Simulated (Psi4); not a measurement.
**revPBE/def2-SVPD run of SiHF3 (SMILES F[SiH](F)F)**

What is the vertical ionisation energy of SiHF3 at revPBE/def2-SVPD? 

The calculation is run with Psi4 1.11.

2 further runs of the same task are left out: 1 that didn't finish, 1 set aside as unsound or not needed.

**1. The system as given**

SiHF3: 5 atoms, total charge 0, spin state singlet. SMILES: `F[SiH](F)F`. The shape is that of a PBE0-D4/def2-TZVP optimisation.

Bond lengths: F1–Si2 1.573 Å, Si2–F3 1.573 Å, Si2–F4 1.573 Å, Si2–H5 1.461 Å. Angles: F1–Si2–F3 108.3°, F1–Si2–F4 108.3°, F3–Si2–F4 108.3°, F1–Si2–H5 110.7°, F3–Si2–H5 110.7°, F4–Si2–H5 110.7°.

**2. Energy and forces at revPBE/def2-SVPD**

Input file calc.py:

```python
import psi4

psi4.set_memory('1600 MB')
psi4.set_num_threads(1)
psi4.core.set_output_file('run.log', False)

molecule = psi4.geometry("""
0 1
F     -0.447100    -0.082200     1.491300
Si     0.040700     0.001700    -0.001800
F     -0.597100     1.281400    -0.657200
F     -0.495900    -1.263300    -0.767200
H      1.499400     0.062400    -0.065100
units angstrom
symmetry c1
no_reorient
no_com
""")

psi4.set_options({
    'puream': True,
    'e_convergence': 1e-09,
    'd_convergence': 1e-08,
    'scf_type': 'pk',
    'dft_radial_points': 99,
    'dft_spherical_points': 590,
})

e = psi4.gradient("revpbe/def2-SVPD")
print('gradient / Eh bohr^-1')
print(e.np.round(6))
for k, v in sorted(psi4.core.scalar_variables().items()):
    print(f'{k:45s} {v:18.10f}')
```

Command:

```console
python calc.py
```

run.log, cut to the lines that bear on the results:

```text
[...]
  Running in c1 symmetry.
[...]
  Nuclear repulsion =  188.407850402666924
[...]
  Multiplicity = 1
[...]
  Nalpha       = 21
  Nbeta        = 21
[...]
    Number of basis functions: 101
[...]
   @RKS iter   1:  -589.18863925493679   -1.66736e-01   6.53649e-03 DIIS/ADIIS
[...]
   @RKS iter  10:  -589.32906989883338   -1.47793e-12   3.50326e-09 DIIS
[...]
    Orbital Energies [Eh]
    ---------------------
    Doubly Occupied:
       1A    -65.553978     2A    -24.309513     3A    -24.309456
       4A    -24.309439     5A     -5.182517     6A     -3.593637
       7A     -3.593636     8A     -3.589205     9A     -1.129906
      10A     -1.101175    11A     -1.101145    12A     -0.542774
      13A     -0.471590    14A     -0.471578    15A     -0.457389
      16A     -0.418341    17A     -0.418331    18A     -0.395354
      19A     -0.395336    20A     -0.379128    21A     -0.353860
[...]
  @RKS Final Energy:  -589.32906989883338
   => Energetics <=
    Nuclear Repulsion Energy =            188.4078504026669236
    One-Electron Energy =               -1193.6588600683833192
    Two-Electron Energy =                 468.5026113000392911
    DFT Exchange-Correlation Energy =     -52.5806715331563268
    Empirical Dispersion Energy =           0.0000000000000000
    VV10 Nonlocal Energy =                  0.0000000000000000
    Total Energy =                       -589.3290698988333816
[...]
 Multipole Moments:
 ------------------------------------------------------------------------------------
     Multipole            Electronic (a.u.)      Nuclear  (a.u.)        Total (a.u.)
 ------------------------------------------------------------------------------------
 L = 1.  Multiply by 2.5417464519 to convert [e a0] to [Debye]
 Dipole X            :         22.7963982          -22.2830836            0.5133147
 Dipole Y            :          0.9486775           -0.9272886            0.0213889
 Dipole Z            :         -0.9896665            0.9671618           -0.0225047
 Magnitude           :                                                    0.5142527
[...]
  -Total Gradient:
     Atom            X                  Y                   Z
    ------   -----------------  -----------------  -----------------
       1        0.013281017075     0.002378019954    -0.042706548050
       2       -0.038629171875    -0.001597432290     0.001593224684
       3        0.017687084788    -0.036722576345     0.018847216930
       4        0.014763556323     0.036236371174     0.022029425100
       5       -0.007158666618    -0.000299498958     0.000310006484
[...]
```

On the terminal:

```text
gradient / Eh bohr^-1
[[ 0.013281  0.002378 -0.042707]
 [-0.038629 -0.001597  0.001593]
 [ 0.017687 -0.036723  0.018847]
 [ 0.014764  0.036236  0.022029]
 [-0.007159 -0.000299  0.00031 ]]
CURRENT ENERGY                                   -589.3290698988
CURRENT REFERENCE ENERGY                         -589.3290698988
DD SOLVATION ENERGY                                 0.0000000000
DFT FUNCTIONAL TOTAL ENERGY                      -589.3290698988
DFT TOTAL ENERGY                                 -589.3290698988
DFT VV10 ENERGY                                     0.0000000000
DFT XC ENERGY                                     -52.5806715332
GRID ELECTRONS ALPHA                               20.9999976300
GRID ELECTRONS BETA                                20.9999976300
GRID ELECTRONS TOTAL                               41.9999952599
NUCLEAR REPULSION ENERGY                          188.4078504027
ONE-ELECTRON ENERGY                             -1193.6588600684
PCM POLARIZATION ENERGY                             0.0000000000
PE ENERGY                                           0.0000000000
SCF ITERATION ENERGY                             -589.3290698988
SCF ITERATIONS                                     10.0000000000
SCF TOTAL ENERGY                                 -589.3290698988
TWO-ELECTRON ENERGY                               468.5026113000
XC GRID RADIAL POINTS                              99.0000000000
XC GRID SPHERICAL POINTS                          590.0000000000
XC GRID TOTAL POINTS                           282359.0000000000
```

It took 38 s on 1 thread of Intel Xeon Platinum 8259CL at 2.50GHz (Skylake/Cascade Lake), shared host; peak memory 0.65 GiB.

**3. The doublet cation: the energy at U-revPBE/def2-SVPD**

Input file input.in:

```
memory 1600 MB

molecule molecule1 {
  1 2
  F     -0.447100    -0.082200     1.491300
  Si     0.040700     0.001700    -0.001800
  F     -0.597100     1.281400    -0.657200
  F     -0.495900    -1.263300    -0.767200
  H      1.499400     0.062400    -0.065100
  symmetry c1
  no_reorient
  no_com
}

set {
  basis def2-SVPD
  reference uks
  puream true
  e_convergence 1e-09
  d_convergence 1e-08
  scf_type pk
  dft_radial_points 99
  dft_spherical_points 590
  maxiter 100
}

e_tot, wfn = energy("revpbe", return_wfn=True)
oeprop(wfn, "DIPOLE", "LOWDIN_CHARGES", "MAYER_INDICES")
```

Command:

```console
psi4 input.in input.out -n 1
```

input.out, cut to the lines that bear on the results:

```text
[...]
  Running in c1 symmetry.
[...]
  Nuclear repulsion =  188.407850402666924
[...]
  Multiplicity = 2
[...]
  Nalpha       = 21
  Nbeta        = 20
[...]
    Number of basis functions: 101
[...]
   @UKS iter   1:  -588.71379117535776    3.08112e-01   5.64159e-03 DIIS/ADIIS
[...]
   @UKS iter  16:  -588.83229307134081   -9.09495e-13   1.21585e-09 DIIS
[...]
   @S^2 Observed:                7.532342422E-01
[...]
    Orbital Energies [Eh]
    ---------------------
    Alpha Occupied:
       1A    -65.861430     2A    -24.602132     3A    -24.602071
       4A    -24.602064     5A     -5.489835     6A     -3.899607
       7A     -3.899607     8A     -3.899586     9A     -1.413918
      10A     -1.385323    11A     -1.385310    12A     -0.839957
      13A     -0.756048    14A     -0.749161    15A     -0.749159
      16A     -0.695214    17A     -0.695208    18A     -0.682203
      19A     -0.672522    20A     -0.672519    21A     -0.651218
    Alpha Virtual:
      22A     -0.262602    23A     -0.262592    24A     -0.257667
      25A     -0.192003    26A     -0.134482    27A     -0.073574
[...]
  @UKS Final Energy:  -588.83229307134081
   => Energetics <=
    Nuclear Repulsion Energy =            188.4078504026669236
    One-Electron Energy =               -1181.5299981572572960
    Two-Electron Energy =                 456.4727898021787951
    DFT Exchange-Correlation Energy =     -52.1829351189292012
    Empirical Dispersion Energy =           0.0000000000000000
    VV10 Nonlocal Energy =                  0.0000000000000000
    Total Energy =                       -588.8322930713408141
[...]
 Multipole Moments:
 ------------------------------------------------------------------------------------
     Multipole            Electronic (a.u.)      Nuclear  (a.u.)        Total (a.u.)
 ------------------------------------------------------------------------------------
 L = 1.  Multiply by 2.5417464519 to convert [e a0] to [Debye]
 Dipole X            :         23.1646631          -22.2830836            0.8815795
 Dipole Y            :          0.9639634           -0.9272886            0.0366748
 Dipole Z            :         -1.0054623            0.9671618           -0.0383005
 Magnitude           :                                                    0.8831729
[...]
```

Run time: 56 s. Hardware: 1 thread of Intel Xeon Platinum 8259CL at 2.50GHz (Skylake/Cascade Lake), shared host; peak memory 0.66 GiB.

**4. Results**

At revPBE/def2-SVPD:

| quantity | value |
| --- | --- |
| singlet SiHF3: total energy | -589.32907 Eh |
| singlet SiHF3: dipole moment | 1.31 D |
| singlet SiHF3: HOMO energy | -9.63 eV |
| singlet SiHF3: LUMO energy | -0.20 eV |
| singlet SiHF3: HOMO–LUMO gap | 9.43 eV |
| singlet SiHF3: largest force on an atom | 2.309 eV/Å |
| doublet cation: total energy | -588.83229 Eh |
| doublet cation: HOMO energy (highest over α and β) | -17.57 eV |
| doublet cation: LUMO energy (lowest over α and β) | -17.33 eV |
| doublet cation: ⟨S²⟩ | 0.753 |
| vertical ionisation energy (to the doublet cation) | 13.518 eV |

In words: Removing an electron at fixed nuclei costs 13.52 eV (312 kcal/mol). The largest force (singlet SiHF3) is 2.31 eV/Å: the shape isn't a stationary point for this species at this level. −ε(HOMO) before ionisation, 9.63 eV, is 3.89 eV below this ionisation energy.
